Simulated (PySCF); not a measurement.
# C₆H₉NS: runs on many settings, part 2 of 3

PySCF 2.14.0. Atoms count from 0. Earlier steps stand in the parts before.

### 4 Indirect couplings: PBE0/6-31G*

Job settings and geometry (Å):

```
{"job": {"kind": "j", "xc": "PBE0", "basis": "6-31G*", "scf": {"aux": "def2-qzvpp-jkfit"}}, "charge": 0, "multiplicity": 1}
C     -1.931098     0.830097     0.423245
C     -1.572049    -0.405672    -0.391130
C     -0.410245    -1.193928     0.233032
C      0.850070    -0.404556     0.234225
C      1.703435    -0.138712    -0.803187
C      2.757884     0.686870    -0.372886
N      2.735948     1.039491     0.884934
S      1.441468     0.400955     1.642652
H     -1.096087     1.525893     0.458817
H     -2.190334     0.553755     1.443026
H     -2.781536     1.341394    -0.021023
H     -2.440436    -1.064126    -0.456150
H     -1.298974    -0.109035    -1.405887
H     -0.256255    -2.111782    -0.340808
H     -0.671673    -1.467763     1.256886
H      1.588473    -0.512594    -1.803958
H      3.564411     1.041743    -0.991698
```

Method: PBE0/6-31G* indirect spin-spin coupling, non-relativistic, gas phase.

The log of the run:

```text
final grid: 138336 points
cycle   1  E = -686.4342756588  dE =  1.281e+00  |g| = 4.156e-01  |ddm| = 4.072e+00
cycle   2  E = -686.4166972800  dE =  1.758e-02  |g| = 5.020e-01  |ddm| = 9.492e-01
cycle   3  E = -686.4785107497  dE = -6.181e-02  |g| = 1.135e-01  |ddm| = 5.802e-01
cycle   4  E = -686.4812957988  dE = -2.785e-03  |g| = 4.650e-02  |ddm| = 1.578e-01
cycle   5  E = -686.4818118538  dE = -5.161e-04  |g| = 1.353e-02  |ddm| = 6.698e-02
cycle   6  E = -686.4818616327  dE = -4.978e-05  |g| = 5.322e-03  |ddm| = 2.391e-02
cycle   7  E = -686.4818687300  dE = -7.097e-06  |g| = 1.344e-03  |ddm| = 6.167e-03
cycle   8  E = -686.4818691566  dE = -4.266e-07  |g| = 2.976e-04  |ddm| = 1.370e-03
cycle   9  E = -686.4818691776  dE = -2.100e-08  |g| = 1.015e-04  |ddm| = 3.952e-04
cycle  10  E = -686.4818691805  dE = -2.919e-09  |g| = 2.624e-05  |ddm| = 1.502e-04
cycle  11  E = -686.4818691807  dE = -1.789e-10  |g| = 1.072e-05  |ddm| = 4.557e-05
converged SCF energy = -686.4818691807

Indirect spin-spin couplings (Hz)
  i      j    bonds     total        FC       PSO       DSO        SD
  0 C    1 C    1     46.286    46.297    -0.199     0.188         -
  0 C    2 C    2     -1.787    -1.694    -0.115     0.023         -
  0 C    3 C    3      1.269     1.241    -0.031     0.059         -
  0 C    4 C    4     -0.161    -0.168     0.017    -0.010         -
  0 C    7 S    4      0.366     0.359    -0.001     0.008         -
  0 C    8 H    1    140.225   138.551     0.878     0.796         -
  0 C    9 H    1    138.279   136.536     0.988     0.754         -
  0 C   10 H    1    138.642   136.929     1.016     0.697         -
  0 C   11 H    2     -3.768    -3.736     0.146    -0.179         -
  0 C   12 H    2     -3.496    -3.509     0.161    -0.148         -
  0 C   13 H    3      7.452     7.602     0.261    -0.411         -
  0 C   14 H    3      2.983     2.880     0.022     0.081         -
  1 C    2 C    1     43.921    43.825    -0.135     0.231         -
  1 C    3 C    2     -5.040    -4.954    -0.162     0.077         -
  1 C    4 C    3      2.884     2.894    -0.026     0.016         -
  1 C    5 C    4     -1.621    -1.605     0.020    -0.036         -
  1 C    6 N    4     -0.988    -0.969    -0.005     0.023    -0.036
  1 C    7 S    3      0.196     0.201    -0.001    -0.004         -
  1 C    8 H    2     -4.229    -4.263     0.126    -0.092         -
  1 C    9 H    2     -3.942    -3.947     0.136    -0.131         -
  1 C   10 H    2     -2.944    -2.950     0.166    -0.160         -
  1 C   11 H    1    144.620   142.962     0.754     0.905         -
  1 C   12 H    1    146.408   144.794     0.662     0.952         -
  1 C   13 H    2     -4.564    -4.616     0.113    -0.061         -
  1 C   14 H    2     -4.180    -4.297     0.156    -0.039         -
  1 C   15 H    4     -1.068    -1.097    -0.034     0.063         -
  1 C   16 H    5      0.298     0.378     0.125    -0.205         -
  2 C    3 C    1     58.247    59.076    -1.139     0.310         -
  2 C    4 C    2      1.532     1.768    -0.240     0.005         -
  2 C    5 C    3      5.126     5.147     0.044    -0.065         -
  2 C    6 N    3      1.407     1.226     0.177     0.036    -0.032
  2 C    7 S    2      1.858     2.119    -0.265     0.003         -
  2 C    8 H    3      1.853     1.807    -0.027     0.073         -
  2 C    9 H    3      2.692     2.631    -0.043     0.105         -
  2 C   10 H    3      9.684     9.836     0.228    -0.380         -
  2 C   11 H    2     -2.721    -2.768     0.092    -0.046         -
  2 C   12 H    2     -3.341    -3.406     0.090    -0.025         -
  2 C   13 H    1    149.609   147.895     0.704     1.010         -
  2 C   14 H    1    149.978   148.225     0.691     1.062         -
  2 C   15 H    3      2.098     2.127    -0.054     0.025         -
  2 C   16 H    4     -0.259    -0.123     0.195    -0.332         -
  3 C    4 C    1     88.856    94.841    -6.301     0.315         -
  3 C    5 C    2      0.871     1.146    -0.323     0.048         -
  3 C    6 N    2     -3.315    -4.152     1.837    -0.004    -0.996
  3 C    7 S    1    -14.410    -8.027    -6.444     0.061         -
  3 C    8 H    4      0.234    -0.096    -0.181     0.511         -
  3 C   11 H    3      8.425     8.504     0.203    -0.281         -
  3 C   12 H    3      2.790     2.643    -0.122     0.269         -
  3 C   13 H    2     -5.343    -5.327    -0.154     0.139         -
  3 C   14 H    2     -7.221    -7.091    -0.293     0.163         -
  3 C   15 H    2      4.714     5.890    -0.961    -0.215         -
  3 C   16 H    3      5.008     5.402     0.079    -0.473         -
  4 C    5 C    1     74.025    78.153    -4.412     0.283         -
  4 C    6 N    2      3.322     2.573     0.242     0.004     0.503
  4 C    7 S    2      3.243     3.376    -0.131    -0.002         -
  4 C   13 H    3      3.614     3.760    -0.241     0.095         -
  4 C   14 H    3      4.532     4.704     0.203    -0.375         -
  4 C   15 H    1    163.449   162.282     0.072     1.095         -
  4 C   16 H    2      9.530    10.329    -0.481    -0.318         -
  5 C    6 N    1     -8.064   -12.370     5.540    -0.107    -1.126
  5 C    7 S    2     -1.814    -1.308    -0.496    -0.009         -
  5 C   11 H    5     -0.180    -0.073     0.157    -0.264         -
  5 C   13 H    4     -1.793    -1.703     0.137    -0.226         -
  5 C   14 H    4     -0.558    -0.339     0.114    -0.333         -
  5 C   15 H    2      4.033     4.912    -0.610    -0.268         -
  5 C   16 H    1    178.097   177.297    -0.300     1.100         -
  6 N    7 S    1     18.853    14.792     4.162    -0.020    -0.080
  6 N   13 H    4     -0.571    -0.722    -0.022     0.136     0.037
  6 N   15 H    3     -1.234    -1.467    -0.025     0.221     0.038
  6 N   16 H    2    -12.187   -13.204     0.908     0.120    -0.012
  7 S    8 H    5      0.429     0.392    -0.067     0.104         -
  7 S    9 H    5      0.184     0.126     0.019     0.039         -
  7 S   10 H    5      0.378     0.388     0.042    -0.052         -
  7 S   11 H    4      0.307     0.328     0.053    -0.074         -
  7 S   13 H    3      2.081     2.210    -0.043    -0.086         -
  7 S   14 H    3      1.221     1.276    -0.114     0.059         -
  7 S   15 H    3      2.067     2.261    -0.045    -0.148         -
  7 S   16 H    3      4.845     5.100    -0.085    -0.171         -
  8 H    9 H    2    -16.041   -15.132     1.224    -2.133         -
  8 H   10 H    2    -16.897   -15.896     1.320    -2.321         -
  8 H   11 H    3     12.366    13.463     1.572    -2.669         -
  8 H   12 H    3      3.503     3.685    -0.065    -0.116         -
  8 H   13 H    4     -1.092    -0.520     0.967    -1.539         -
  8 H   14 H    4     -0.387    -0.224     0.158    -0.320         -
  8 H   16 H    7     -0.200    -0.006     0.220    -0.414         -
  9 H   10 H    2    -16.733   -15.653     1.396    -2.476         -
  9 H   11 H    3      2.760     3.081     0.138    -0.458         -
  9 H   12 H    3     11.869    12.977     1.586    -2.694         -
  9 H   13 H    4     -0.780    -0.275     0.855    -1.360         -
  9 H   14 H    4      0.305    -0.328    -1.025     1.658         -
  9 H   15 H    6     -0.388     0.006     0.607    -1.001         -
  9 H   16 H    7     -0.412     0.016     0.522    -0.950         -
 10 H   11 H    3      3.072     3.389     0.069    -0.386         -
 10 H   12 H    3      2.317     2.632     0.080    -0.395         -
 10 H   13 H    4      0.809     1.364     1.060    -1.615         -
 10 H   14 H    4     -0.699    -0.182     0.845    -1.362         -
 10 H   15 H    6     -0.234     0.014     0.375    -0.623         -
 10 H   16 H    7     -0.324    -0.010     0.419    -0.733         -
 11 H   12 H    2    -15.876   -15.042     1.186    -2.021         -
 11 H   13 H    3      3.707     3.822    -0.134     0.018         -
 11 H   14 H    3      2.512     2.673     0.053    -0.214         -
 11 H   15 H    5     -0.387    -0.157     0.381    -0.611         -
 11 H   16 H    6     -0.353     0.048     0.609    -1.011         -
 12 H   13 H    3      2.477     2.637     0.021    -0.181         -
 12 H   14 H    3     11.017    12.002     1.578    -2.564         -
 12 H   15 H    5      0.656     0.104    -0.903     1.455         -
 12 H   16 H    6     -0.186    -0.011     0.261    -0.436         -
 13 H   14 H    2    -16.178   -15.489     1.121    -1.809         -
 13 H   15 H    4     -0.892    -1.148    -0.609     0.864         -
 13 H   16 H    5      0.197     0.608     0.611    -1.022         -
 14 H   15 H    4     -1.071    -0.467     0.911    -1.515         -
 14 H   16 H    5      0.232     0.878     0.788    -1.433         -
 15 H   16 H    3      1.621     2.014     0.279    -0.673         -
```

It took 22 s on 1 thread of Arm Neoverse V2, shared host; peak memory 0.94 GiB.

The basis is not made for couplings: without tight functions at the nuclei these values are rough.

This run: J(C5,H16) 178.1 Hz, J(C4,H15) 163.4 Hz, J(C2,H13) 149.8 Hz (means over like pairs).

[end of part 2 of 3]
